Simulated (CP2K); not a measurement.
# CH4Cl2SiSn (SMILES Cl[CH]1[SiH2][SnH]1[Cl]): IPEA1-xTB

What is the energy difference between two shapes of CH4Cl2SiSn at IPEA1-xTB? 

The results are computed with CP2K 2026.2.

3 further runs of the same task are left out: 3 set aside as unsound or not needed.

### Step 1. Starting point

The species is CH4Cl2SiSn (9 atoms), meant as a singlet with charge 0. As SMILES, `Cl[CH]1[SiH2][SnH]1[Cl]`. The shape comes from a force field and isn't a relaxed structure.

Bond lengths: Cl1–C2 1.749 Å, C2–Si3 1.797 Å, C2–Sn4 2.182 Å, Si3–Sn4 2.566 Å, Sn4–Cl5 2.304 Å, C2–H6 1.125 Å, Si3–H7 1.524 Å, Si3–H8 1.438 Å, Sn4–H9 1.761 Å. Some angles: Cl1–C2–Si3 109.6°, Cl1–C2–Sn4 113.3°, Si3–C2–Sn4 79.7°, C2–Si3–Sn4 56.8°, C2–Sn4–Si3 43.5°, C2–Sn4–Cl5 108.8°, Si3–Sn4–Cl5 117.0°, Cl1–C2–H6 118.3°, Si3–C2–H6 115.7°, Sn4–C2–H6 114.1°.

### Step 2. Energy and gradient at IPEA1-xTB

molecule.xyz

```xyz
9

Cl    -2.277400    -0.494300     0.231400
C     -0.740800     0.312700     0.446900
Si     0.498100    -0.879300     0.968800
Sn     0.521400     0.255200    -1.332200
Cl     1.659000     2.251500    -1.501600
H     -0.726700     1.299700     0.987600
H      1.619900    -0.325000     1.839200
H      0.170100    -2.278300     0.926300
H     -0.635100    -0.188600    -2.583500
```

calc.py

```python
import numpy as np
from ase.io import read
from ase.calculators.cp2k import CP2K

atoms = read("molecule.xyz")
atoms.set_cell([15.9, 16.5, 16.4])
atoms.center()
template = """
&FORCE_EVAL
 METHOD Quickstep
 &DFT
  CHARGE 0
  MULTIPLICITY 1
  &QS
   METHOD XTB
   EPS_DEFAULT 1.0E-10
   &XTB
    GFN_TYPE TBLITE
    &TBLITE
     METHOD IPEA1
    &END TBLITE
    CHECK_ATOMIC_CHARGES F
   &END XTB
  &END QS
  &POISSON
   PERIODIC NONE
   POISSON_SOLVER ANALYTIC
  &END POISSON
  &SCF
   SCF_GUESS ATOMIC
   EPS_SCF 1.0E-07
   MAX_SCF 150
   ADDED_MOS 2
   &DIAGONALIZATION
    ALGORITHM STANDARD
   &END DIAGONALIZATION
   &MIXING
    METHOD DIRECT_P_MIXING
    ALPHA 0.4
   &END MIXING
   &SMEAR ON
    METHOD FERMI_DIRAC
    ELECTRONIC_TEMPERATURE [K] 300
   &END SMEAR
  &END SCF
  &PRINT
   &MOMENTS
    PERIODIC F
    REFERENCE COM
    MAX_MOMENT 1
   &END MOMENTS
   &MO ON
    ENERGIES T
    OCCUPATION_NUMBERS T
    NDIGITS 6
    &EACH
     QS_SCF 0
    &END EACH
    ADD_LAST NUMERIC
   &END MO
   &HIRSHFELD OFF
   &END HIRSHFELD
  &END PRINT
 &END DFT
 &SUBSYS
 &END SUBSYS
&END FORCE_EVAL
"""
cp2k = CP2K(command="cp2k.psmp -s", label="mol", inp=template, basis_set=None, basis_set_file=None, potential_file=None, pseudo_potential=None, xc=None, cutoff=None, max_scf=None, charge=None, uks=False,
            force_eval_method=None, print_level="LOW", poisson_solver=None, stress_tensor=False)
atoms.calc = cp2k
e = atoms.get_potential_energy()
f = atoms.get_forces()
print(f"energy = {e:.6f} eV")
print("forces (eV/angstrom):")
for s, v in zip(atoms.get_chemical_symbols(), f):
    print(f"{s:2s} {v[0]:10.5f} {v[1]:10.5f} {v[2]:10.5f}")
```

Command:

```console
$ OMP_NUM_THREADS=1 python calc.py
```

The program printed:

```text
energy = -481.723562 eV
forces (eV/angstrom):
Cl   -0.42074    0.21332   -0.02211
C    -1.17243    2.92195    2.29881
Si    2.54666   -0.59738    0.15058
Sn    0.58679   -3.15350   -1.84668
Cl    0.10994    1.16516   -0.14934
H    -1.37848   -0.91113   -0.51181
H    -1.23648   -0.97826   -0.95499
H     0.25683    0.40190    0.36452
H     0.70791    0.93794    0.67100
```

mol.out:

```text
CP2K| version string:                                       CP2K version 2026.2
 CP2K| Input file name                                                   mol.inp

 GLOBAL| Basis set file name                                           BASIS_SET
 GLOBAL| Potential file name                                           POTENTIAL
 GLOBAL| Coordinate file name                                      __STD_INPUT__
 GLOBAL| Method name                                                        CP2K
 GLOBAL| Project name                                                        mol
 GLOBAL| Run type                                                   ENERGY_FORCE
 GLOBAL| FFT library                                                       FFTW3
 GLOBAL| Diagonalization library                                       ScaLAPACK
 GLOBAL| Global print level                                                  LOW
 GLOBAL| Total number of message passing processes                             1
 GLOBAL| Number of threads for this process                                    1
 GLOBAL| CPU model name                                                  UNKNOWN

 GENERATE|  Preliminary Number of Bonds generated:                             0
 GENERATE|  Achieved consistency in connectivity generation.

[... 6 lines left out ...]
 *** WARNING in qs_kind_types.F:2330 :: Information provided in the input ***
[... 65 lines left out ...]
  Step     Update method      Time    Convergence         Total energy    Change
[... 20 lines left out ...]
  Repulsive potential energy:                                   0.10019488114793
[... 2 lines left out ...]
  Non-self consistent dispersion energy:                       -0.00449861803421
[... 4 lines left out ...]
  Total energy:                                               -17.70301592783495
[... 3 lines left out ...]
 TB_DIPOLE| Ref. Point [Bohr]      15.97543263      16.18268881      14.82930567
[... 2 lines left out ...]
 TB_DIPOLE| Derivative [a.u.]       0.00000000       0.00000000       0.00000000
[... 39 lines left out ...]
 -------------------------------------------------------------------------------
```

Wall time 1 s (1 thread of Arm Neoverse V1, shared host).

### Step 3. The distorted shape, same level

molecule.xyz

```xyz
9

Cl    -2.320399    -0.447090     0.214697
C     -0.806088     0.294057     0.396544
Si     0.548095    -1.009188     1.007735
Sn     0.575513     0.214612    -1.273871
Cl     1.693002     2.206730    -1.529888
H     -0.779500     1.255637     1.011760
H      1.604719    -0.240383     1.998737
H      0.198710    -2.256557     0.878748
H     -0.758769    -0.212586    -2.566457
```

job.py

```python
import numpy as np
from ase.io import read
from ase.calculators.cp2k import CP2K

atoms = read("molecule.xyz")
atoms.set_cell([16.0, 16.5, 16.6])
atoms.center()
cp2k_input = """
&FORCE_EVAL
 METHOD Quickstep
 &DFT
  ! Quickstep
  &QS
   METHOD XTB
   EPS_DEFAULT 1.0E-10
   &XTB
    GFN_TYPE TBLITE
    &TBLITE
     METHOD IPEA1
    &END TBLITE
    CHECK_ATOMIC_CHARGES F
   &END XTB
  &END QS
  &POISSON
   PERIODIC NONE
   POISSON_SOLVER ANALYTIC
  &END POISSON
  ! SCF settings
  &SCF
   SCF_GUESS ATOMIC
   EPS_SCF 1.0E-07
   MAX_SCF 150
   ADDED_MOS 2
   &DIAGONALIZATION
    ALGORITHM STANDARD
   &END DIAGONALIZATION
   &MIXING
    METHOD DIRECT_P_MIXING
    ALPHA 0.4
   &END MIXING
   &SMEAR ON
    METHOD FERMI_DIRAC
    ELECTRONIC_TEMPERATURE [K] 300
   &END SMEAR
  &END SCF
  ! extra output
  &PRINT
   &MOMENTS
    PERIODIC F
    REFERENCE COM
    MAX_MOMENT 1
   &END MOMENTS
   &MO ON
    ENERGIES T
    OCCUPATION_NUMBERS T
    NDIGITS 6
    &EACH
     QS_SCF 0
    &END EACH
    ADD_LAST NUMERIC
   &END MO
   &HIRSHFELD OFF
   &END HIRSHFELD
  &END PRINT
 &END DFT
 ! atoms, cell and kinds
 &SUBSYS
 &END SUBSYS
&END FORCE_EVAL
"""
calculator = CP2K(command="cp2k.psmp -s", label="molecule", inp=cp2k_input, basis_set=None, basis_set_file=None, potential_file=None, pseudo_potential=None, xc=None, cutoff=None, max_scf=None, charge=None, uks=False,
            force_eval_method=None, print_level="LOW", poisson_solver=None, stress_tensor=False)
atoms.calc = calculator
print("E / eV:", round(atoms.get_potential_energy(), 6))
forces = atoms.get_forces()
print(np.array2string(forces, precision=5, suppress_small=True))
print("largest force / (eV/A): %.4f" % np.linalg.norm(forces, axis=1).max())
```

Command:

```console
$ OMP_NUM_THREADS=1 python job.py
```

The program printed:

```text
E / eV: -480.743394
[[-1.38244 -0.25593 -0.23658]
 [ 1.91203  1.50902  3.64361]
 [ 1.94544  7.08486  0.36327]
 [-0.85215 -3.18788 -2.41962]
 [ 0.25884  1.26907 -0.13846]
 [-1.12182 -1.33093 -0.83867]
 [-1.77387 -1.87534 -1.81089]
 [-0.83838 -4.09325  0.10334]
 [ 1.85235  0.88038  1.33399]]
largest force / (eV/A): 7.3561
```

molecule.out:

```text
CP2K| version string:                                       CP2K version 2026.2
 CP2K| Input file name                                              molecule.inp

 GLOBAL| Basis set file name                                           BASIS_SET
 GLOBAL| Potential file name                                           POTENTIAL
 GLOBAL| Coordinate file name                                      __STD_INPUT__
 GLOBAL| Method name                                                        CP2K
 GLOBAL| Project name                                                   molecule
 GLOBAL| Run type                                                   ENERGY_FORCE
 GLOBAL| FFT library                                                       FFTW3
 GLOBAL| Diagonalization library                                       ScaLAPACK
 GLOBAL| Global print level                                                  LOW
 GLOBAL| Total number of message passing processes                             1
 GLOBAL| Number of threads for this process                                    1
 GLOBAL| CPU model name                                                  UNKNOWN

 GENERATE|  Preliminary Number of Bonds generated:                             0
 GENERATE|  Achieved consistency in connectivity generation.

[... 6 lines left out ...]
 *** WARNING in qs_kind_types.F:2330 :: Information provided in the input ***
[... 65 lines left out ...]
  Step     Update method      Time    Convergence         Total energy    Change
[... 24 lines left out ...]
  Repulsive potential energy:                                   0.09990632116344
[... 2 lines left out ...]
  Non-self consistent dispersion energy:                       -0.00448917181615
[... 4 lines left out ...]
  Total energy:                                               -17.66699542792133
[... 3 lines left out ...]
 TB_DIPOLE| Ref. Point [Bohr]      16.13145831      16.13520186      14.89971779
[... 2 lines left out ...]
 TB_DIPOLE| Derivative [a.u.]       0.00000000       0.00000000       0.00000000
[... 39 lines left out ...]
 -------------------------------------------------------------------------------
```

It took 1.1 s on 1 thread of Arm Neoverse V1, shared host.

### Step 4. Results

Level: IPEA1-xTB.

```
                                                  quantity         value
                                 first shape: total energy  -17.70302 Eh
    first shape: dipole moment (from atomic charges alone)        2.53 D
                                  first shape: HOMO energy     -10.36 eV
                                  first shape: LUMO energy      -7.77 eV
                                first shape: HOMO–LUMO gap       2.59 eV
                             distorted shape: total energy  -17.66700 Eh
distorted shape: dipole moment (from atomic charges alone)        3.34 D
                              distorted shape: HOMO energy     -10.41 eV
                              distorted shape: LUMO energy      -8.11 eV
                            distorted shape: HOMO–LUMO gap       2.30 eV
                    energy change with the atoms displaced      0.980 eV
```

**Reading.** With the atoms displaced the energy rises by 0.98 eV (94.6 kJ/mol). The first shape isn't relaxed at this level, so the change isn't measured from a minimum. The dipole (first shape) comes from point charges on the atoms alone, without atomic dipoles, so it is partial. The dipole (distorted shape) comes from point charges on the atoms alone, without atomic dipoles, so it is partial.
